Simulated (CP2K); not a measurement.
# CH4ClNSi (SMILES [H]/N=C(/[SiH3])Cl): GFN1-xTB, part 2 of 2

CP2K 2026.2. The steps go on from the part before.

### 3 The distorted shape, same level

Contents of run.py:

```python
import numpy as np
from ase import Atoms
from ase.calculators.cp2k import CP2K

atoms = Atoms(['N', 'C', 'Si', 'Cl', 'H', 'H', 'H', 'H'],
              positions=[(-0.107337, 1.454050, -1.103302),
                         (-0.316361, 0.267748, -0.433942),
                         (0.567856, -0.568256, 0.811538),
                         (-1.897995, -0.490511, -0.945325),
                         (-0.912693, 1.765569, -1.645270),
                         (1.056876, -2.024854, 0.230433),
                         (-0.134211, -0.749998, 2.147827),
                         (1.865496, 0.263857, 1.119500)])
atoms.set_cell([13.8, 13.8, 13.8])
atoms.center()
template = """
&FORCE_EVAL
  METHOD QS
  &DFT
    CHARGE 0
    MULTIPLICITY 1
    &QS
      METHOD XTB
      EPS_DEFAULT 1.0E-10
      &XTB
        GFN_TYPE TBLITE
        &TBLITE
          METHOD GFN1
        &END TBLITE
        CHECK_ATOMIC_CHARGES F
      &END XTB
    &END QS
    # cluster boundary conditions
    &POISSON
      PERIODIC NONE
      POISSON_SOLVER ANALYTIC
    &END POISSON
    &SCF
      SCF_GUESS ATOMIC
      EPS_SCF 1.0E-06
      MAX_SCF 150
      ADDED_MOS 4
      &DIAGONALIZATION
        ALGORITHM STANDARD
      &END DIAGONALIZATION
      &MIXING
        METHOD DIRECT_P_MIXING
        ALPHA 0.4
      &END MIXING
      &SMEAR ON
        METHOD FERMI_DIRAC
        ELECTRONIC_TEMPERATURE [K] 300
      &END SMEAR
    &END SCF
    &PRINT
      &MOMENTS
        PERIODIC F
        REFERENCE COM
        MAX_MOMENT 1
      &END MOMENTS
      &MO ON
        ENERGIES T
        OCCUPATION_NUMBERS T
        NDIGITS 6
        &EACH
          QS_SCF 0
        &END EACH
        ADD_LAST NUMERIC
      &END MO
      &HIRSHFELD OFF
      &END HIRSHFELD
    &END PRINT
  &END DFT
  &SUBSYS
  &END SUBSYS
&END FORCE_EVAL
"""
calculator = CP2K(command="cp2k.psmp -s", label="calc", inp=template, basis_set=None, basis_set_file=None, potential_file=None, pseudo_potential=None, xc=None, cutoff=None, max_scf=None, charge=None, uks=False,
            force_eval_method=None, print_level="LOW", poisson_solver=None, stress_tensor=False)
atoms.calc = calculator
e = atoms.get_potential_energy()
f = atoms.get_forces()
print(f"energy = {e:.6f} eV")
print("forces (eV/angstrom):")
for s, v in zip(atoms.get_chemical_symbols(), f):
    print(f"{s:2s} {v[0]:10.5f} {v[1]:10.5f} {v[2]:10.5f}")
```

Command:

```sh
$ OMP_NUM_THREADS=1 python run.py
```

The log of the run:

```text
energy = -367.740175 eV
forces (eV/angstrom):
N    -0.20711   -4.21535    3.23138
C    -2.43916    5.76341   -5.62919
Si    3.25541   -2.53172    2.46944
Cl    0.98314    0.10014    0.71462
H     0.02395   -0.24426   -0.22113
H    -0.71372    1.86872    0.82845
H     0.30739    0.08292   -1.07201
H    -1.20989   -0.82387   -0.32156
```

calc.out:

```text
CP2K| version string:                                       CP2K version 2026.2
 CP2K| Input file name                                                  calc.inp

 GLOBAL| Basis set file name                                           BASIS_SET
 GLOBAL| Potential file name                                           POTENTIAL
 GLOBAL| Coordinate file name                                      __STD_INPUT__
 GLOBAL| Method name                                                        CP2K
 GLOBAL| Project name                                                       calc
 GLOBAL| Run type                                                   ENERGY_FORCE
 GLOBAL| FFT library                                                       FFTW3
 GLOBAL| Diagonalization library                                       ScaLAPACK
 GLOBAL| Global print level                                                  LOW
 GLOBAL| Total number of message passing processes                             1
 GLOBAL| Number of threads for this process                                    1
 GLOBAL| CPU model name                          AMD EPYC 7R43 64-Core Processor

 GENERATE|  Preliminary Number of Bonds generated:                             0
 GENERATE|  Achieved consistency in connectivity generation.

 *** WARNING in qs_kind_types.F:2330 :: Information provided in the input ***
 *** file regarding BASIS for KIND <N> will be ignored!                   ***

 *** WARNING in qs_kind_types.F:2330 :: Information provided in the input ***
 *** file regarding BASIS for KIND <C> will be ignored!                   ***

 *** WARNING in qs_kind_types.F:2330 :: Information provided in the input ***
 *** file regarding BASIS for KIND <Si> will be ignored!                  ***

 *** WARNING in qs_kind_types.F:2330 :: Information provided in the input ***
 *** file regarding BASIS for KIND <Cl> will be ignored!                  ***

 *** WARNING in qs_kind_types.F:2330 :: Information provided in the input ***
 *** file regarding BASIS for KIND <H> will be ignored!                   ***

                  #####   #####        #     #   #     #       #
                 #     # #     #      #    ##### #     #   # #####  ####
                 #     # #           #       #   ###   #       #   #    #
                 #     #  #####     #        #   #  #  #   #   #   ######
                 #   # #       #   #         #   #   # #   #   #   #
                 #    #  #     #  #          #   #  #  # # #   #    #   #
                  #### #  #####  #           #   ###   ##  #   #     ###

                                   GFN1-xTB
                                 Version 0.0

 TOTAL NUMBERS AND MAXIMUM NUMBERS

  Total number of            - Atomic kinds:                                   5
                             - Atoms:                                          8
                             - Shell sets:                                    18
                             - Shells:                                        18
                             - Primitive Cartesian functions:                100
                             - Cartesian basis functions:                     36
                             - Spherical basis functions:                     34

  Maximum angular momentum of the orbital basis functions:                     2

 SCF PARAMETERS         Density guess:                                    ATOMIC
                        --------------------------------------------------------
                        max_scf:                                             150
                        max_scf_history:                                       0
                        max_diis:                                              4
                        --------------------------------------------------------
                        eps_scf:                                        1.00E-06
                        eps_scf_history:                                0.00E+00
                        eps_diis:                                       1.00E-01
                        eps_eigval:                                     1.00E-05
                        --------------------------------------------------------
                        level_shift [a.u.]:                             0.000000
                        added MOs                                        22    0
                        --------------------------------------------------------
                        Mixing method:                           DIRECT_P_MIXING
                        --------------------------------------------------------
                        Smear method:                                FERMI_DIRAC
                        Electronic temperature [K]:                        300.0
                        Electronic temperature [a.u.]:                  9.50E-04
                        Accuracy threshold:                             1.00E-10
                        --------------------------------------------------------
                        No outer SCF

 Extrapolation method: initial_guess

 Number of electrons:                                                         24
 Number of occupied orbitals:                                                 12
 Number of molecular orbitals:                                                34

 Number of orbital functions:                                                 34
 Number of independent orbital functions:                                     34

 SCF WAVEFUNCTION OPTIMIZATION

  Step     Update method      Time    Convergence         Total energy    Change
  ------------------------------------------------------------------------------
     1 TBLite/Diag 0.40E+00    0.0     1.07559514       -12.3934196229 -1.24E+01
     2 TBLite/Diag 0.40E+00    0.0     1.24213840       -13.1567889666 -7.63E-01
     3 TBLite/Diag 0.40E+00    0.0     0.39120166       -13.4949747815 -3.38E-01
     4 TBLite/Diag 0.40E+00    0.0     0.11395475       -13.5132181926 -1.82E-02
     5 TBLite/Diag 0.40E+00    0.0     0.00831748       -13.5135946532 -3.76E-04
     6 TBLite/Diag 0.40E+00    0.0     0.03815786       -13.5140570490 -4.62E-04
     7 TBLite/Diag 0.40E+00    0.0     0.00959541       -13.5141941688 -1.37E-04
     8 TBLite/Diag 0.40E+00    0.0     0.00460216       -13.5142013691 -7.20E-06
     9 TBLite/Diag 0.40E+00    0.0     0.00207454       -13.5142030140 -1.64E-06
    10 TBLite/Diag 0.40E+00    0.0     0.00067786       -13.5142033420 -3.28E-07
    11 TBLite/Diag 0.40E+00    0.0     0.00007229       -13.5142033470 -5.01E-09
    12 TBLite/Diag 0.40E+00    0.0     0.00000205       -13.5142033471 -4.13E-12
    13 TBLite/Diag 0.40E+00    0.0     0.00000136       -13.5142033471 -3.74E-12
    14 TBLite/Diag 0.40E+00    0.0     0.00000086       -13.5142033471 -6.45E-13

  *** SCF run converged in    14 steps ***

  Core Hamiltonian energy:                                    -13.61215411550237
  Repulsive potential energy:                                   0.08241436272854
  Electrostatic energy:                                         0.01832008651065
  Self-consistent dispersion energy:                            0.00000000000000
  Non-self consistent dispersion energy:                       -0.00278368079380
  Correction for halogen bonding:                               0.00000000000000
  Electronic entropic energy:                                  -0.00000000000000
  Fermi energy:                                                -0.37355447133288

  Total energy:                                               -13.51420334705698
  Total energy (extrapolated to T->0):                        -13.51420334705698

 TB_DIPOLE| Dipole type                                             non-periodic
 TB_DIPOLE| Ref. Point [Bohr]      11.96422443      13.07170101      11.96818303
 TB_DIPOLE| Moment [a.u.]          -0.15865684       0.00312331       0.08350926
 TB_DIPOLE| Moment [Debye]         -0.40326543       0.00793866       0.21225934
 TB_DIPOLE| Derivative [a.u.]       0.00000000       0.00000000       0.00000000

 MO| EIGENVALUES AND OCCUPATION NUMBERS
 MO|
 MO|  Index      Eigenvalue [a.u.]        Eigenvalue [eV]             Occupation
 MO|      1              -0.919030             -25.008083               2.000000
 MO|      2              -0.762337             -20.744239               2.000000
 MO|      3              -0.657742             -17.898060               2.000000
 MO|      4              -0.593094             -16.138899               2.000000
 MO|      5              -0.569543             -15.498048               2.000000
 MO|      6              -0.516386             -14.051568               2.000000
 MO|      7              -0.510420             -13.889248               2.000000
 MO|      8              -0.476133             -12.956241               2.000000
 MO|      9              -0.469414             -12.773401               2.000000
 MO|     10              -0.465158             -12.657593               2.000000
 MO|     11              -0.458257             -12.469816               2.000000
 MO|     12              -0.447943             -12.189152               2.000000
 MO|     13              -0.340628              -9.268971               0.000000
 MO|     14              -0.230830              -6.281211               0.000000
 MO|     15              -0.199183              -5.420035               0.000000
 MO|     16              -0.185204              -5.039663               0.000000
 MO|     17              -0.168070              -4.573422               0.000000
 MO|     18              -0.094947              -2.583638               0.000000
 MO|     19              -0.083452              -2.270841               0.000000
 MO|     20              -0.069832              -1.900238               0.000000
 MO|     21              -0.064369              -1.751560               0.000000
 MO|     22              -0.060253              -1.639563               0.000000
 MO|     23              -0.055889              -1.520806               0.000000
 MO|     24              -0.047324              -1.287741               0.000000
 MO|     25              -0.044736              -1.217332               0.000000
 MO|     26              -0.029060              -0.790754               0.000000
 MO|     27               0.009582               0.260749               0.000000
 MO|     28               0.139717               3.801893               0.000000
 MO|     29               0.204746               5.571413               0.000000
 MO|     30               0.259857               7.071080               0.000000
 MO|     31               0.387504              10.544525               0.000000
 MO|     32               0.868123              23.622829               0.000000
 MO|     33               1.094373              29.779408               0.000000
 MO|     34               1.134701              30.876795               0.000000
 MO| Sum:                                                              24.000000
 MO| E(Fermi):           -0.373554 a.u.        -10.164934 eV
 MO| Band gap:            0.107315 a.u.          2.920181 eV

 ENERGY| Total FORCE_EVAL ( QS ) energy [hartree]            -13.514203347056977

 -------------------------------------------------------------------------------
 -                                                                             -
 -                                T I M I N G                                  -
 -                                                                             -
 -------------------------------------------------------------------------------
 SUBROUTINE                       CALLS  ASD         SELF TIME        TOTAL TIME
                                MAXIMUM       AVERAGE  MAXIMUM  AVERAGE  MAXIMUM
 CP2K                                 1  1.0    0.043    0.043    0.100    0.100
 qs_forces                            1  2.0    0.000    0.000    0.040    0.040
 qs_energies                          1  3.0    0.000    0.000    0.033    0.033
 scf_env_do_scf                       1  4.0    0.000    0.000    0.028    0.028
 scf_env_do_scf_inner_loop           14  5.0    0.001    0.001    0.028    0.028
 qs_scf_new_mos                      14  6.0    0.000    0.000    0.024    0.024
 cp_dbcsr_plus_fm_fm_t               16  7.9    0.000    0.000    0.014    0.014
 calculate_dm_sparse                 15  7.0    0.000    0.000    0.013    0.013
 dbcsr_multiply_generic              16  8.9    0.000    0.000    0.010    0.010
 read_input                           1  2.0    0.005    0.005    0.008    0.008
 qs_init_subsys                       1  2.0    0.003    0.003    0.007    0.007
 make_m2s                            32  9.9    0.000    0.000    0.006    0.006
 copy_dbcsr_to_fm                    29  7.4    0.000    0.000    0.005    0.005
 eigensolver                         15  7.0    0.001    0.001    0.005    0.005
 qs_env_rebuild_pw_env                3  3.7    0.000    0.000    0.005    0.005
 -------------------------------------------------------------------------------

 -------------------------------------------------------------------------------
```

It took 1.6 s on 1 thread of AMD EPYC 7R43 (Zen 3), shared host; peak memory 0.18 GiB.

### 4 Results

This closing draws on all 2 parts.

Level: GFN1-xTB.

| quantity | value |
| --- | --- |
| first shape: total energy | -13.55263 Eh |
| first shape: dipole moment (from atomic charges alone) | 0.32 D |
| first shape: HOMO energy | -11.86 eV |
| first shape: LUMO energy | -8.19 eV |
| first shape: HOMO–LUMO gap | 3.67 eV |
| distorted shape: total energy | -13.51420 Eh |
| distorted shape: dipole moment (from atomic charges alone) | 0.46 D |
| distorted shape: HOMO energy | -12.19 eV |
| distorted shape: LUMO energy | -9.27 eV |
| distorted shape: HOMO–LUMO gap | 2.92 eV |
| energy change with the atoms displaced | 1.046 eV |

In words: With the atoms displaced the energy rises by 1.05 eV (101 kJ/mol). The first shape isn't relaxed at this level, so the change isn't measured from a minimum. The dipole (first shape) comes from point charges on the atoms alone, without atomic dipoles, so it is partial. The dipole (distorted shape) comes from point charges on the atoms alone, without atomic dipoles, so it is partial.
